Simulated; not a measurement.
# YAs: response at fixed volumes

This session takes YAs and sets out to find the volume at zero pressure and see how it responds at chosen volumes.

Computed with an electronic-structure code (DFT PBE, scalar-relativistic, plane waves, PAW, unless a step's input says otherwise).

## 1. Starting point

The structure is cubic, space group Fm-3m (No. 225). Conventional cell: a = 5.800 Å, b = 5.800 Å, c = 5.800 Å, α = 90.00°, β = 90.00°, γ = 90.00°. Y (site symmetry m-3m) is surrounded by 6 As at 2.90 Å. Around As (site symmetry m-3m) lie 6 Y at 2.90 Å.

As a file:

```
CELL_PARAMETERS angstrom
0.00000 2.90000 2.90000
2.90000 0.00000 2.90000
2.90000 2.90000 0.00000
ATOMIC_POSITIONS crystal
Y 0.00000 0.00000 0.00000
As 0.50000 0.50000 0.50000
```

This is a trial structure built by rule; it need not be a known or stable form of this composition.

This is a trial structure, the rocksalt prototype, and another one may lie lower.

## 2. Seeking zero pressure, try 1

The input, input.yaml:

```yaml
crystal:
  lattice:
    - [0.0, 2.9, 2.9]
    - [2.9, 0.0, 2.9]
    - [2.9, 2.9, 0.0]
  atoms:
    - { symbol: "Y", position: [0.0, 0.0, 0.0] }
    - { symbol: As, position: [0.5, 0.5, 0.5] }
basis:
  ecutwfc: 420
kpoints:
  mp_grid: { grid: [6, 6, 6] }
hamiltonian:
  xc: pbe
scf:
  occupations: { method: gaussian, width: 0.05 }
output:
  forces: true
  stress: true
  eigenvalues: true
```

Launch:

```sh
dft run input.yaml --threads 1 --pin off --max-ram 1228MiB --backend cpu --events-out ev --progress --plain --runs-dir out
```

The program printed, cut to the lines that bear on the results:

```text
[...]
SCF converged after 6 iterations
Free energy (F): -8707.938401 eV
[...]
E sigma→0 (E₀):  -8707.938396 eV
Entropy (-TS):   -0.000010 eV (-0.005 meV/atom)
Fermi energy:    10.431539 eV
[...]
--- Forces (eV/Å), atoms counted from 1 ---
  atom   1  Y     -0.00000000     0.00000000     0.00000000
  atom   2  As     0.00000000     0.00000000     0.00000000
[...]
--- Stress (GPa, compression-positive) ---
        1.161405      -0.000000      -0.000000
       -0.000000       1.161405      -0.000000
        0.000000      -0.000000       1.161405
  P = ⅓ Tr σ = 1.1614 GPa (11.614 kbar)
--- Band table (eV; the first three rows and the last of 16) ---
  k-point 0: bands = ["-31.7633", "-23.7505", "-23.7505", "-23.7361", "-23.7361", "-23.7361", "-11.7080", "-11.7080", "-11.7080", "-0.3223", "11.1300", "11.1300", "11.1300", "12.0342", "12.0342", "12.0342", "12.7878"]
[...]
```

Wall time 0.62 s (1 thread of Intel Xeon 6975P-C (Granite Rapids), shared host); peak memory 0.37 GiB.

## 3. Seeking zero pressure, try 2

input.yaml, as its differences from that of step 2:

```diff
@@ -2,5 +2,5 @@
   lattice:
-    - [0.0, 2.9, 2.9]
-    - [2.9, 0.0, 2.9]
-    - [2.9, 2.9, 0.0]
+    - [0.0, 2.9093257411, 2.9093257411]
+    - [2.9093257411, 0.0, 2.9093257411]
+    - [2.9093257411, 2.9093257411, 0.0]
   atoms:
```

Launch:

```sh
dft run input.yaml --threads 1 --pin off --max-ram 1228MiB --backend cpu --events-out ev --progress --plain --runs-dir out
```

The program printed, cut to the lines that bear on the results:

```text
[...]
SCF converged after 6 iterations
Free energy (F): -8707.940674 eV
[...]
E sigma→0 (E₀):  -8707.940673 eV
Entropy (-TS):   -0.000004 eV (-0.002 meV/atom)
Fermi energy:    10.313682 eV
[...]
--- Forces (eV/Å), atoms counted from 1 ---
  atom   1  Y     -0.00000000     0.00000000    -0.00000000
  atom   2  As     0.00000000     0.00000000     0.00000000
[...]
--- Stress (GPa, compression-positive) ---
        0.387821       0.000000       0.000000
       -0.000000       0.387821      -0.000000
       -0.000000      -0.000000       0.387821
  P = ⅓ Tr σ = 0.3878 GPa (3.878 kbar)
--- Band table (eV; the first three rows and the last of 16) ---
  k-point 0: bands = ["-31.9287", "-23.8751", "-23.8751", "-23.8610", "-23.8610", "-23.8610", "-11.8706", "-11.8706", "-11.8706", "-0.4146", "10.9918", "10.9918", "10.9918", "11.9082", "11.9082", "11.9082", "12.6482"]
[...]
```

Run time: 0.64 s. Hardware: 1 thread of Intel Xeon 6975P-C (Granite Rapids), shared host; peak memory 0.36 GiB.

Symmetry fixes shape and atoms, so only the volume is sought, on a coarse mesh:

```tsv
try	volume (Å³/atom)	pressure (GPa)
1	24.389	1.16
2	24.625	0.39
```

## 4. Single point at 1.040 V0

The input, input.yaml:

```yaml
crystal:
  lattice:
    - [0.0, 2.9476, 2.9476]
    - [2.9476, 0.0, 2.9476]
    - [2.9476, 2.9476, 0.0]
  atoms:
    - { symbol: "Y", position: [0.0, 0.0, 0.0] }
    - { symbol: As, position: [0.5, 0.5, 0.5] }
basis:
  ecutwfc: 420
kpoints:
  mp_grid: { grid: [12, 12, 12] }
hamiltonian:
  xc: pbe
scf:
  occupations: { method: fermi_dirac, width: 0.15 }
output:
  forces: true
  stress: true
  eigenvalues: true
```

Launch:

```sh
dft run input.yaml --threads 1 --pin off --max-ram 1228MiB --backend cpu --events-out ev --progress --plain --runs-dir out
```

The program printed, cut to the lines that bear on the results:

```text
Warning: RAYON_NUM_THREADS=1 ignored (pool sized by the plan → 1); use --threads N
band count auto-derived: 18 (N_el = 26.0; filled up to band 13; 17 by the electrons, moments and atoms)
[...]
Pseudopotentials: kind: paw
Pseudopotential: Y, paw, valence charge 11, recommended cutoff 420 eV (normal), Y.paw
Pseudopotential: As, paw, valence charge 15, recommended cutoff 420 eV (normal), As.paw
Functional definition: PBE
[...]
Crystal: 2 atoms, lattice volume = 51.220 Å³
Basis set: ecut = 420 eV, 965 PW (Γ), exchange–correlation on 60×60×60 points (8 copies of the dense FFT grid, shifted against one another)
Bands: 18, of which v1, the nominal top of the filled ones, is band 13 counted from 1 (12 counted from 0)
Symmetry: 48 space group operations
Space group: Fm-3m (ITA 225), of the structure as read, at distance tolerance 3.7e-5 Å
k-points: 72 of 1728
[...]
SCF iter   6: F=-8707.938893 eV  HF=-8707.938893 eV  |F-HF|=1.56e-9  |Δ(HF+E_count)|=   2.63e-8  Δρ=3.18e-6  dr2=4.71e-9  ethr=3.85e-10  ⟨swp⟩=4.1  Hψ=3913  notcnv=0
[...]
SCF converged after 6 iterations
Free energy (F): -8707.938893 eV
[...]
E sigma→0 (E₀):  -8707.929394 eV
Entropy (-TS):   -0.018997 eV (-9.499 meV/atom)
Fermi energy:    10.027705 eV
[...]
--- Forces (eV/Å), atoms counted from 1 ---
  atom   1  Y     -0.00000000    -0.00000000    -0.00000000
  atom   2  As     0.00000000     0.00000000     0.00000000
[...]
--- Stress (GPa, compression-positive) ---
       -2.565291       0.000000       0.000000
        0.000000      -2.565291      -0.000000
        0.000000      -0.000000      -2.565291
  P = ⅓ Tr σ = -2.5653 GPa (-25.653 kbar)
--- Band table (eV; the first three rows and the last of 72) ---
  k-point 0: bands = ["-32.5827", "-24.3965", "-24.3965", "-24.3838", "-24.3838", "-24.3838", "-12.5142", "-12.5142", "-12.5142", "-0.7923", "10.4317", "10.4317", "10.4317", "11.4055", "11.4055", "11.4055", "12.0928", "12.0928"]
[...]
```

It took 1.8 s on 1 thread of Intel Xeon 6975P-C (Granite Rapids), shared host; peak memory 0.42 GiB.

## 5. Changed: mp_grid.shift [0.5, 0.5, 0.5], scf.algorithm density_mixing

input.yaml, as its differences from that of step 4:

```diff
@@ -11,3 +11,3 @@
 kpoints:
-  mp_grid: { grid: [12, 12, 12] }
+  mp_grid: { grid: [12, 12, 12], shift: [0.5, 0.5, 0.5] }
 hamiltonian:
@@ -16,5 +16,6 @@
   occupations: { method: fermi_dirac, width: 0.15 }
+  algorithm: density_mixing
 output:
   forces: true
+  eigenvalues: true
   stress: true
-  eigenvalues: true
```

Launch:

```sh
dft run input.yaml --threads 1 --pin off --max-ram 1228MiB --backend cpu --events-out ev --progress --plain --runs-dir out
```

The program printed, cut to the lines that bear on the results:

```text
Warning: crystal.symmetry: narrowed to the stabiliser of the k-point mesh — unitary ops 48 → 12; excluded 36 operations that carry a point of the 12×12×12 mesh (shift [0.5, 0.5, 0.5]) off the mesh (the run samples exactly the mesh kpoints.mp_grid names, as under crystal.symmetry.detect: [...]
Warning: RAYON_NUM_THREADS=1 ignored (pool sized by the plan → 1); use --threads N
band count auto-derived: 18 (N_el = 26.0; filled up to band 13; 17 by the electrons, moments and atoms)
[...]
Pseudopotentials: kind: paw
Pseudopotential: Y, paw, valence charge 11, recommended cutoff 420 eV (normal), Y.paw
Pseudopotential: As, paw, valence charge 15, recommended cutoff 420 eV (normal), As.paw
Functional definition: PBE
[...]
Crystal: 2 atoms, lattice volume = 51.220 Å³
Basis set: ecut = 420 eV, 965 PW (Γ), exchange–correlation on 60×60×60 points (8 copies of the dense FFT grid, shifted against one another)
Bands: 18, of which v1, the nominal top of the filled ones, is band 13 counted from 1 (12 counted from 0)
Symmetry: 12 space group operations
k-points: 182 of 1728
[...]
SCF iter   1: F=—  HF=-8707.939403 eV  |F-HF|=—  |Δ(HF+E_count)|=         —  Δρ=6.01e-4  dr2=1.51e-4  ethr=1.77e-3  ⟨swp⟩=5.9  Hψ=15315  notcnv=0
[...]
SCF iter   6: F=-8707.938865 eV  HF=-8707.938865 eV  |F-HF|=9.97e-10  |Δ(HF+E_count)|=   2.27e-8  Δρ=3.22e-6  dr2=5.07e-9  ethr=3.85e-10  ⟨swp⟩=4.0  Hψ=9548  notcnv=0
[...]
SCF converged after 6 iterations
Free energy (F): -8707.938865 eV
[...]
E sigma→0 (E₀):  -8707.929345 eV
Entropy (-TS):   -0.019041 eV (-9.520 meV/atom)
Fermi energy:    10.028404 eV
[...]
--- Forces (eV/Å), atoms counted from 1 ---
  atom   1  Y      0.00000000     0.00000000     0.00000000
  atom   2  As     0.00000000    -0.00000000     0.00000000
[...]
--- Stress (GPa, compression-positive) ---
       -2.566159      -0.001517      -0.001517
       -0.001517      -2.566159      -0.001517
       -0.001517      -0.001517      -2.566159
  P = ⅓ Tr σ = -2.5662 GPa (-25.662 kbar)
--- Band table (eV; the first three rows and the last of 182) ---
  k-point 0: bands = ["-32.5824", "-24.3966", "-24.3966", "-24.3839", "-24.3838", "-24.3838", "-12.5169", "-12.5143", "-12.5143", "-0.7747", "10.2075", "10.3067", "10.3067", "11.4526", "11.4526", "11.5010", "12.2251", "12.2251"]
[...]
```

Wall time 3.6 s (1 thread of Intel Xeon 6975P-C (Granite Rapids), shared host); peak memory 0.49 GiB.

```tsv
run	ending	energy change	pressure (GPa)	gap (eV)	force (eV/Å)	cycles	time
step 4	converged	0	-2.6	0.00	0.00	6	1.8 s
variant	converged	0.0 meV/atom	-2.6	0.00	0.00	6	3.6 s
```

Changing the k-point mesh and solver hardly moves the energy: 0.0 meV/atom. Cost: 3.6 s against 1.8 s.

## 6. Summary of results

| quantity | value |
| --- | --- |
| reference volume V0, last point of the coarse search | 24.63 Å³/atom at 0.4 GPa |
| pressure, gap at 1.040 V0 | -2.6 GPa, none (metal) |
| step 5, run with mp_grid.shift [0.5, 0.5, 0.5], scf.algorithm density_mixing (against step 4) | 0.0 meV/atom |

In words: At 1.040 V0 the finer mesh gives -2.6 GPa and no gap.
